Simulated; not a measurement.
# MgI3: the cost of one run

Method: DFT PBE, scalar-relativistic, plane waves, PAW.

**1. The system as given**

Symmetry: Pm-3n, No. 223, cubic system. Conventional cell: a = 7.488 Å, b = 7.488 Å, c = 7.488 Å, α = 90.00°, β = 90.00°, γ = 90.00°. Around Mg (site symmetry m-3) lie 12 I at 4.19 Å. Around I (site symmetry -4m2) lie 2 I at 3.74 Å and 4 Mg at 4.19 Å.

As a file:

```cif
data_structure
_symmetry_space_group_name_H-M 'P 1'
_symmetry_Int_Tables_number 1
_cell_length_a 7.4875
_cell_length_b 7.4875
_cell_length_c 7.4875
_cell_angle_alpha 90.000
_cell_angle_beta 90.000
_cell_angle_gamma 90.000
_cell_volume 419.77
loop_
_atom_site_label
_atom_site_type_symbol
_atom_site_fract_x
_atom_site_fract_y
_atom_site_fract_z
_atom_site_occupancy
Mg1 Mg 0.00000 0.00000 0.00000 1
Mg2 Mg 0.50000 0.50000 0.50000 1
I1 I 0.00000 0.50000 0.25000 1
I2 I 0.00000 0.50000 0.75000 1
I3 I 0.25000 0.00000 0.50000 1
I4 I 0.75000 0.00000 0.50000 1
I5 I 0.50000 0.75000 0.00000 1
I6 I 0.50000 0.25000 0.00000 1
```

This is candidate A: A15 type (Pm-3n, No. 223).

(A quick probe on a coarse mesh, which set the mesh and smearing, is not shown.)

**3. The relaxation (candidate A)**

input.yaml reads:

```yaml
crystal:
  lattice:
    - [7.4875227636, 0.0, 0.0]
    - [0.0, 7.4875227636, 0.0]
    - [0.0, 0.0, 7.4875227636]
  atoms:
    - { symbol: Mg, position: [0.0, 0.0, 0.0] }
    - { symbol: Mg, position: [0.5, 0.5, 0.5] }
    - { symbol: I, position: [0.0, 0.5, 0.25] }
    - { symbol: I, position: [0.0, 0.5, 0.75] }
    - { symbol: I, position: [0.25, 0.0, 0.5] }
    - { symbol: I, position: [0.75, 0.0, 0.5] }
    - { symbol: I, position: [0.5, 0.75, 0.0] }
    - { symbol: I, position: [0.5, 0.25, 0.0] }
basis:
  ecutwfc: 420
kpoints:
  mp_grid: { grid: [6, 6, 6] }
hamiltonian:
  xc: pbe
scf:
  occupations: { method: gaussian, width: 0.1 }
output:
  forces: true
  stress: true
  eigenvalues: true
relax:
  adjacent_minimum: "off"
  f_tol: 0.01
  max_steps: 80
  cell: { stress_tol: 0.05 }
```

Run with:

```console
$ dft run input.yaml --threads 1 --pin off --max-ram 2560MiB --backend cpu --events-out ev --progress --plain --runs-dir out
```

What time and memory should one allow on 1 thread of Intel Xeon 6975P-C (Granite Rapids), shared host?

About 1.9 min, with a peak of 0.9 GiB.
